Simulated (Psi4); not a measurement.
# InHCl2 (InCl2H), step by step, part 2 of 2

Psi4 1.11.

## 4. The doublet cation: a geometry optimisation at USVWN-RPA/def2-TZVP (density fitting, core potential) (run 3)

cl2hin.py reads:

```python
import psi4

psi4.set_memory(1600000000)
psi4.set_num_threads(1)
psi4.set_output_file('run.log', False)

geom = psi4.geometry("""
1 2
In
Cl 1 2.290977
Cl 1 2.290975 2 110.38974
H 1 1.68588 3 124.80525 2 -179.98763
symmetry c1
""")

psi4.set_options({
    'reference': 'uks',
})

e, wfn = psi4.optimize("svwn/def2-TZVP", molecule=geom, return_wfn=True)
print('E =', round(e, 9))
geom.save_xyz_file('final.xyz', False)
for k, v in sorted(psi4.core.scalar_variables().items()):
    print(f'{k:45s} {v:18.10f}')
```

Launch:

```console
$ python cl2hin.py
```

run.log:

```text
INFO     [psi4.optking.optwrapper:318] Creating a UserComputer
INFO     [psi4.optking.optwrapper:326]
    			-----------------------------------------

    			 OPTKING 3.0: for geometry optimizations

    			        with contributions from

    			-----------------------------------------

INFO     [psi4.optking.optwrapper:356]
		 -- Optimization Parameters --
	GEOM_MAXITER                   =              50
	ALG_GEOM_MAXITER               =              50
	PRINT                          =               1
	OPT_TYPE                       =             MIN
	STEP_TYPE                      =             RFO
	PROGRAM                        =            PSI4
	STEEPEST_DESCENT_TYPE          =         OVERLAP
	CONJUGATE_GRADIENT_TYPE        =        FLETCHER
	OPT_COORDINATES                =        INTERNAL
	RFO_FOLLOW_ROOT                =           False
	RFO_ROOT                       =               0
	ACCEPT_SYMMETRY_BREAKING       =           False
	DYNAMIC_LVL                    =               0
	DYNAMIC_LVL_MAX                =               0
	IRC_STEP_SIZE                  =             0.2
	IRC_DIRECTION                  =         FORWARD
	IRC_POINTS                     =              20
	IRC_MODE                       =          NORMAL
	IRC_CONVERGENCE                =            -0.7
	INTRAFRAG_STEP_LIMIT           =             0.5
	INTRAFRAG_STEP_LIMIT_MIN       =           0.001
	INTRAFRAG_STEP_LIMIT_MAX       =             1.0
	INTERFRAG_STEP_LIMIT           =             0.5
	INTERFRAG_STEP_LIMIT_MIN       =           0.001
	INTERFRAG_STEP_LIMIT_MAX       =             1.0
	ENSURE_BT_CONVERGENCE          =           False
	SIMPLE_STEP_SCALING            =           False
	CONSECUTIVE_BACKSTEPS          =               0
	RFO_NORMALIZATION_MAX          =             100
	RSRFO_ALPHA_MAX                =     100000000.0
	PRINT_TRAJECTORY_XYZ_FILE      =           False
	WRITE_TRAJECTORY               =           False
	FROZEN_DISTANCE                =
	FROZEN_BEND                    =
gradient() will perform analytic gradient computation.

   => Loading Basis Set <=

    Name: DEF2-TZVP
    Role: ORBITAL
    Keyword: BASIS

    !!!  WARNING: ECP capability is in beta. Please check occupations closely.  !!!

         ---------------------------------------------------------
                                   SCF
                              UKS Reference
                        1 Threads,   1525 MiB Core
         ---------------------------------------------------------

  ==> Geometry <==

    Molecular point group: c1
    Full point group: C1

    Geometry (in Angstrom), charge = 1, multiplicity = 2:

       Center              X                  Y                   Z               Mass
    ------------   -----------------  -----------------  -----------------  -----------------
         IN          -0.000001620661    -0.396547649552    -0.275660854942   114.903878776000
         CL          -0.000001620661    -0.396547649552     2.015316145058    34.968852682000
         CL          -0.000001620661     1.750884922422    -1.073846171426    34.968852682000
         H            0.000297239579    -1.780822529959    -1.237936460243     1.007825032230

  Running in c1 symmetry.

  Rotational constants: A =      0.21309  B =      0.06812  C =      0.05162 [cm^-1]
  Rotational constants: A =   6388.41022  B =   2042.08887  C =   1547.44118 [MHz]
  Nuclear repulsion =  217.251993080858739

  Charge       = 1
  Multiplicity = 2
  Electrons    = 55
  Nalpha       = 28
  Nbeta        = 27

  ==> Algorithm <==

  SCF Algorithm Type is DF.
  DIIS enabled.
  MOM disabled.
  Fractional occupation disabled.
  Guess Type is SAD.
  Energy threshold   = 1.00e-08
  Density threshold  = 1.00e-08
  Integral threshold = 1.00e-12

  ==> Primary Basis <==

  Basis Set: DEF2-TZVP
    Blend: DEF2-TZVP
    Number of shells: 46
    Number of basis functions: 130
    Number of Cartesian functions: 149
    Spherical Harmonics?: true
    Max angular momentum: 3

  Core potential: DEF2-TZVP
    Number of shells: 4
    Number of ECP primitives: 18
    Number of ECP core electrons: 28
    Max angular momentum: 3

  ==> DFT Potential <==

   => LibXC <=

    Version 7.1.2

   => Composite Functional: SVWN <=

    Slater exchange
    Vosko, Wilk & Nusair (VWN5_RPA)

    Deriv               =              1
    GGA                 =          FALSE
    Meta                =          FALSE

    Exchange Hybrid     =          FALSE
    MP2 Hybrid          =          FALSE

   => Exchange Functionals <=

    1.0000         XC_LDA_X

   => Correlation Functionals <=

    1.0000   XC_LDA_C_VWN_RPA

   => LibXC Density Thresholds  <==

    XC_LDA_C_VWN_RPA:  1.00E-15
    XC_LDA_X:  1.00E-15

   => Molecular Quadrature <=

    Radial Scheme          =       TREUTLER
    Pruning Scheme         =           NONE
    Nuclear Scheme         =       TREUTLER

    Blocking Scheme        =         OCTREE
    BS radius alpha        =              1
    Pruning alpha          =              1
    Radial Points          =             75
    Spherical Points       =            302
    Total Points           =          87263
    Total Blocks           =            759
    Max Points             =            256
    Max Functions          =            121
    Weights Tolerance      =       1.00E-15

   => Loading Basis Set <=

 [ 0.00000138  0.00406416 -0.00127682]
 [ 0.00000138  0.00021959  0.00425358]
 [ 0.00000135  0.00282476  0.00196360]]
[... 17 lines of this table left out ...]
	   0.000000   0.001000

[... 39 lines left out ...]
	   Step    Total Energy     Delta E     Max Force     RMS Force      Max Disp      RMS Disp   ~
[... 60 lines left out ...]
	  Convergence Criteria     1.00e-06 *    3.00e-04 *             o    1.20e-03 *             o
[... 73 lines left out ...]
	Current energy:     -1108.6909749201
[... 87 lines left out ...]
	                                 ==> Convergence Check <==
[... 95 lines left out ...]
INFO     [psi4.optking.convcheck:76] Performing convergence check.
[... 30 lines left out ...]
	Current energy:     -1108.6913169046
[... 87 lines left out ...]
	                                 ==> Convergence Check <==
[... 58 lines left out ...]
	Measures of convergence in internal coordinates in au.
[... 76 lines left out ...]
                           Total Energy        Delta E     RMS |[F,P]|
[... 6 lines left out ...]
   @DF-UKS iter   5: -1108.69096512271835   -4.18082e-04   2.78562e-05 DIIS
[... 5 lines left out ...]
   @DF-UKS iter  11: -1108.69097492004357   -1.01954e-09   2.89895e-08 DIIS
[... 13 lines left out ...]
   @S^2 Observed:                7.529357135E-01
[... 52 lines left out ...]
    One-Electron Energy =               -2022.7807232594523157
[... 28 lines left out ...]
 Dipole X            :          0.2235583           -0.2184086            0.0051497
[... 133 lines left out ...]
	   Step    Total Energy     Delta E     Max Force     RMS Force      Max Disp      RMS Disp
[... 135 lines left out ...]
   @DF-UKS iter   1: -1108.68720919048428   -1.09281e-02   4.59800e-04 DIIS/ADIIS
[... 5 lines left out ...]
   @DF-UKS iter   7: -1108.69047354227541   -2.89941e-06   6.09331e-06 DIIS
[... 5 lines left out ...]
   @DF-UKS iter  13: -1108.69047402732826   -1.11413e-11   6.88881e-09 DIIS
[... 13 lines left out ...]
   @S   Observed:                5.000000000E-01
[... 15 lines left out ...]
    DFT Exchange-Correlation Energy =     -71.0614222106132161
[... 28 lines left out ...]
 Dipole Z            :         -7.6154398            7.4062514           -0.2091884
[... 163 lines left out ...]
    Weights Tolerance      =       1.00E-15
[... 36 lines left out ...]
   @DF-UKS iter   4: -1108.69106178176139    8.28001e-05   9.97921e-05 DIIS
[... 5 lines left out ...]
   @DF-UKS iter  10: -1108.69120761790555   -3.95630e-11   1.58639e-08 DIIS
[... 13 lines left out ...]
   @S   Expected:                5.000000000E-01
[... 15 lines left out ...]
    Two-Electron Energy =                 770.0403663977713222
[... 28 lines left out ...]
 Dipole Y            :        -17.8667130           17.3751634           -0.4915496
[... 97 lines left out ...]
	  Convergence Criteria     1.00e-06 *    3.00e-04 *             o    1.20e-03 *             o
[... 102 lines left out ...]
   @DF-UKS iter   3: -1108.69128329983687   -1.87531e-05   4.98249e-05 DIIS
[... 5 lines left out ...]
   @DF-UKS iter   9: -1108.69131690463269   -4.22915e-11   3.86222e-08 DIIS
[... 13 lines left out ...]
   @S   Expected:                5.000000000E-01
[... 15 lines left out ...]
    Two-Electron Energy =                 769.8937287968551573
[... 28 lines left out ...]
 Dipole Y            :        -17.7601096           17.2700349           -0.4900747
[... 97 lines left out ...]
	  Convergence Criteria     1.00e-06 *    3.00e-04 *             o    1.20e-03 *             o
[... 102 lines left out ...]
   @DF-UKS iter   3: -1108.69130505385760    1.12913e-05   3.04671e-05 DIIS
[... 5 lines left out ...]
   @DF-UKS iter   9: -1108.69131868046020   -2.02363e-11   1.44242e-08 DIIS
[... 13 lines left out ...]
   @S   Expected:                5.000000000E-01
[... 15 lines left out ...]
    Two-Electron Energy =                 769.8976194099163877
[... 28 lines left out ...]
 Dipole Y            :        -17.6469878           17.1567960           -0.4901918
[... 97 lines left out ...]
	  Convergence Criteria     1.00e-06 *    3.00e-04 *             o    1.20e-03 *             o
[... 91 lines left out ...]
   @DF-UKS iter   3: -1108.69131777232838    1.65310e-07   5.46029e-06 DIIS
[... 5 lines left out ...]
   @DF-UKS iter   9: -1108.69131821029532   -2.04636e-12   3.48344e-09 DIIS
[... 13 lines left out ...]
   @S   Observed:                5.000000000E-01
[... 29 lines left out ...]
    Beta Virtual:

      28A     -0.509573    29A     -0.339457    30A     -0.321204
      31A     -0.204563    32A     -0.187518    33A     -0.125184
      34A     -0.107973    35A     -0.104324    36A     -0.100314
[... 30 lines of this table left out ...]
     127A     38.183678   128A     38.397340   129A     38.611651
     130A    124.900213

    Final Occupation by Irrep:
              A
    DOCC [    27 ]
    SOCC [     1 ]
    NA   [    28 ]
    NB   [    27 ]

  @DF-UKS Final Energy: -1108.69131821029532

   => Energetics <=

    Nuclear Repulsion Energy =            215.6917306184870426
    One-Electron Energy =               -2023.2221858444358986
    Two-Electron Energy =                 769.8958185754174792
    DFT Exchange-Correlation Energy =     -71.0566815597640300
    Empirical Dispersion Energy =           0.0000000000000000
    VV10 Nonlocal Energy =                  0.0000000000000000
    Total Energy =                      -1108.6913182102953215

  UHF NO Occupations:
  HONO-2 :   26  A 1.9998731
  HONO-1 :   27  A 1.9985029
  HONO-0 :   28  A 1.0000000
  LUNO+0 :   29  A 0.0014971
  LUNO+1 :   30  A 0.0001269
  LUNO+2 :   31  A 0.0000430
  LUNO+3 :   32  A 0.0000428

Computation Completed

Properties will be evaluated at   0.000000,   0.000000,   0.000000 [a0]

Properties computed using the SCF density matrix

 Multipole Moments:

 ------------------------------------------------------------------------------------
     Multipole            Electronic (a.u.)      Nuclear  (a.u.)        Total (a.u.)
 ------------------------------------------------------------------------------------

 L = 1.  Multiply by 2.5417464519 to convert [e a0] to [Debye]
 Dipole X            :         -0.0001421            0.0001414           -0.0000007
 Dipole Y            :        -17.6148159           17.1244199           -0.4903960
 Dipole Z            :         -7.1740221            6.9743224           -0.1996997
 Magnitude           :                                                    0.5294981

 ------------------------------------------------------------------------------------

	total time  =          3 seconds =       0.05 minutes

         ------------------------------------------------------------
                                   SCF GRAD
         ------------------------------------------------------------

  ==> Geometry <==

    Molecular point group: c1
    Full point group: C1

    Geometry (in Angstrom), charge = 1, multiplicity = 2:

       Center              X                  Y                   Z               Mass
    ------------   -----------------  -----------------  -----------------  -----------------
         IN          -0.000000582918    -0.287918360960    -0.117259703359   114.903878776000
         CL          -0.000000582918    -0.287918360960     2.139967457968    34.968852682000
         CL          -0.000000582918     1.289081710769    -1.732229695033    34.968852682000
         H            0.000106910956    -1.911638611245    -0.778435740151     1.007825032230

  Nuclear repulsion =  215.691730618487043

   => Molecular Quadrature <=

    Radial Scheme          =       TREUTLER
    Pruning Scheme         =           NONE
    Nuclear Scheme         =       TREUTLER

    Blocking Scheme        =         OCTREE
    BS radius alpha        =              1
    Pruning alpha          =              1
    Radial Points          =             75
    Spherical Points       =            302
    Total Points           =          87303
    Total Blocks           =            760
    Max Points             =            255
    Max Functions          =            121
    Weights Tolerance      =       1.00E-15

  -Total Gradient:
     Atom            X                  Y                   Z
    ------   -----------------  -----------------  -----------------
       1       -0.000001236602    -0.000015142301    -0.000004877360
       2        0.000000377775     0.000009146764    -0.000003084773
       3        0.000000377748     0.000002882332     0.000006508065
       4        0.000000403255     0.000029231138     0.000012085649

	total time  =          1 seconds =       0.02 minutes

    			-----------------------------------------

    			 OPTKING 3.0: for geometry optimizations

    			        with contributions from

    			-----------------------------------------

	                            ===> Fragment 1 <==

	 Z (Atomic Numbers)          Masses                          Geom
	      49.000000            114.903879        -0.00000110 -0.54408685 -0.22158872
	      17.000000            34.968853         -0.00000110 -0.54408685  4.04395241
	      17.000000            34.968853         -0.00000110  2.43601139 -3.27343971
	       1.000000             1.007825          0.00020203 -3.61247343 -1.47103036

	 - Coordinate -           - BOHR/RAD -       - ANG/DEG -
	 R(1,2)           =         4.265541           2.257227
	 R(1,3)           =         4.265534           2.257223
	 R(1,4)           =         3.313020           1.753175
[... 5 lines of this table left out ...]
	 O(4,1,2,3)       =        -0.000061          -0.003513

	        --- Internal Coordinate Step in ANG or DEG, aJ/ANG or AJ/DEG ---
	-------------------------------------------------------------------------------
	           Coordinate      Previous         Force          Change          New
	           ----------      --------        ------          ------        ------
	               R(1,2)       2.25723        0.00005       -0.00003       2.25719
	               R(1,3)       2.25722        0.00004       -0.00004       2.25719
	               R(1,4)       1.75317        0.00020        0.00021       1.75339
[... 5 lines of this table left out ...]
	           O(4,1,2,3)      -0.00351        0.00000        0.00211      -0.00140
	-------------------------------------------------------------------------------

	                                 ==> Convergence Check <==

	Measures of convergence in internal coordinates in au.

	Criteria marked as inactive (o), active & met (*), and active & unmet ( ).

	----------------------------------------------------------------------------------------------
	   Step    Total Energy     Delta E     Max Force     RMS Force      Max Disp      RMS Disp
	----------------------------------------------------------------------------------------------
	  Convergence Criteria     1.00e-06 *    3.00e-04 *             o    1.20e-03 *             o
	----------------------------------------------------------------------------------------------
	     9   -1108.69131821    4.70e-07 *    2.46e-05 *    8.76e-06 o    4.94e-04 *    2.45e-04 o  ~
	----------------------------------------------------------------------------------------------

Next Geometry in Ang
	Fragment 1 (Ang)

	   In   0.0000152357  -0.2876226474  -0.1171434388
	   Cl  -0.0000059044  -0.2881838487   2.1400498641
	   Cl  -0.0000059050   1.2889569632  -1.7324742911
	    H   0.0001017358  -1.9115440895  -0.7783898148

    Final optimized geometry and variables:
    Molecular point group: c1
    Full point group: C1

    Geometry (in Angstrom), charge = 1, multiplicity = 2:

    IN
    CL            1    2.257227
    CL            1    2.257223      2  135.681527
    H             1    1.753175      3  112.162406      2 -179.996207

[set-up sections that repeat, and orbital energies of the middle runs, are left out above]
```

Standard output:

```text
Optimizer: Optimization complete!
E = -1108.69131821
CURRENT ENERGY                                  -1108.6913182103
CURRENT REFERENCE ENERGY                        -1108.6913182103
DD SOLVATION ENERGY                                 0.0000000000
DFT FUNCTIONAL TOTAL ENERGY                     -1108.6913182103
DFT TOTAL ENERGY                                -1108.6913182103
DFT VV10 ENERGY                                     0.0000000000
DFT XC ENERGY                                     -71.0566815598
GRID ELECTRONS ALPHA                               28.0000082097
GRID ELECTRONS BETA                                27.0000087307
GRID ELECTRONS TOTAL                               55.0000169404
NUCLEAR REPULSION ENERGY                          215.6917306185
ONE-ELECTRON ENERGY                             -2023.2221858444
OPTIMIZATION ITERATIONS                             9.0000000000
PCM POLARIZATION ENERGY                             0.0000000000
PE ENERGY                                           0.0000000000
SCF ITERATION ENERGY                            -1108.6913182103
SCF ITERATIONS                                      9.0000000000
SCF TOTAL ENERGY                                -1108.6913182103
TWO-ELECTRON ENERGY                               769.8958185754
XC GRID RADIAL POINTS                              75.0000000000
XC GRID SPHERICAL POINTS                          302.0000000000
XC GRID TOTAL POINTS                            87303.0000000000
```

Wall time 47 s (1 thread of Intel Xeon 6975P-C (Granite Rapids), shared host); peak memory 0.41 GiB.

Step by step:

```csv
step,energy from the first frame kept (eV),largest force (eV/Å)
0,0.0000,0.4084
1,-0.0236,0.3452
2,-0.0604,0.2257
3,-0.0738,0.1672
4,-0.0602,0.2630
5,-0.0802,0.1055
6,-0.0832,0.0218
7,-0.0832,0.0051
8,-0.0832,0.0016
```

After the run. Bond lengths: In1–Cl2 2.257 Å, In1–Cl3 2.257 Å, In1–H4 1.753 Å. Angles: Cl2–In1–Cl3 135.7°, Cl2–In1–H4 112.2°, Cl3–In1–H4 112.2°.

## 5. A single-point energy at SVWN-RPA/def2-TZVP (density fitting, core potential) (run 4)

calc.py reads:

```python
import psi4

psi4.set_memory(1600000000)
psi4.set_num_threads(1)
psi4.set_output_file('cl2hin.out', False)

m = psi4.geometry("""
0 1
In
Cl 1 2.257227
Cl 1 2.257224 2 135.68156
H 1 1.753175 3 112.16241 2 -179.99617
units angstrom
symmetry c1
""")

options = {'basis': 'def2-TZVP'}
psi4.set_options(options)

result, w = psi4.energy('svwn', molecule=m, return_wfn=True)
print('E =', round(result, 9))
```

Launch:

```console
$ python calc.py
```

cl2hin.out, cut to the lines that bear on the results:

```text
[...]
    !!!  WARNING: ECP capability is in beta. Please check occupations closely.  !!!
[...]
  Running in c1 symmetry.
[...]
  Nuclear repulsion =  215.691703000868415
[...]
  Multiplicity = 1
[...]
  Nalpha       = 28
  Nbeta        = 28
[...]
    Number of basis functions: 130
[...]
   @DF-RKS iter   1: -1108.84098526448452   -5.44742e-01   5.86760e-03 ADIIS/DIIS
[...]
   @DF-RKS iter   8: -1109.09128581467075   -2.06529e-07   6.90111e-07 DIIS
[...]
  @DF-RKS Final Energy: -1109.09128581467075
   => Energetics <=
    Nuclear Repulsion Energy =            215.6917030008684151
    One-Electron Energy =               -2036.3485041799981445
    Two-Electron Energy =                 782.9727139815583996
    DFT Exchange-Correlation Energy =     -71.4071986170995814
    Empirical Dispersion Energy =           0.0000000000000000
    VV10 Nonlocal Energy =                  0.0000000000000000
    Total Energy =                      -1109.0912858146707549
[...]
```

On the terminal:

```text
E = -1109.091285815
```

It took 3.3 s on 1 thread of Intel Xeon 6975P-C (Granite Rapids), shared host; peak memory 0.33 GiB.

## 6. What came out

The summary covers parts 1 to 2.

| quantity | value |
| --- | --- |
| run 1, SVWN-RPA/def2-TZVP: total energy at the end | -1109.09980 Eh |
| run 1, SVWN-RPA/def2-TZVP: dipole moment | 2.49 D |
| run 1, SVWN-RPA/def2-TZVP: HOMO energy | -8.16 eV |
| run 1, SVWN-RPA/def2-TZVP: LUMO energy | -3.36 eV |
| run 1, SVWN-RPA/def2-TZVP: HOMO–LUMO gap | 4.81 eV |
| doublet cation, run 2: total energy | -1108.68826 Eh |
| doublet cation, run 2: HOMO energy (highest over α and β) | -14.26 eV |
| doublet cation, run 2: LUMO energy (lowest over α and β) | -14.22 eV |
| doublet cation, run 2: ⟨S²⟩ | 0.752 |
| doublet cation, run 3: total energy at the end | -1108.69132 Eh |
| doublet cation, run 3: HOMO energy (highest over α and β) | -14.38 eV |
| doublet cation, run 3: LUMO energy (lowest over α and β) | -13.87 eV |
| doublet cation, run 3: ⟨S²⟩ | 0.754 |
| run 4, SVWN-RPA/def2-TZVP: total energy | -1109.09129 Eh |
| run 4, SVWN-RPA/def2-TZVP: dipole moment | 0.78 D |
| run 4, SVWN-RPA/def2-TZVP: HOMO energy | -7.92 eV |
| run 4, SVWN-RPA/def2-TZVP: LUMO energy | -3.54 eV |
| run 4, SVWN-RPA/def2-TZVP: HOMO–LUMO gap | 4.37 eV |
| adiabatic ionisation energy (to the doublet cation, no zero-point term) | 11.115 eV |

The adiabatic ionisation energy (to the doublet cation, no zero-point term) is 11.12 eV (256 kcal/mol). The optimisation (run 1, SVWN-RPA/def2-TZVP) took 7 steps and changed the energy by -0.005 eV. The optimisation (doublet cation, run 3) took 9 steps and changed the energy by -0.083 eV.
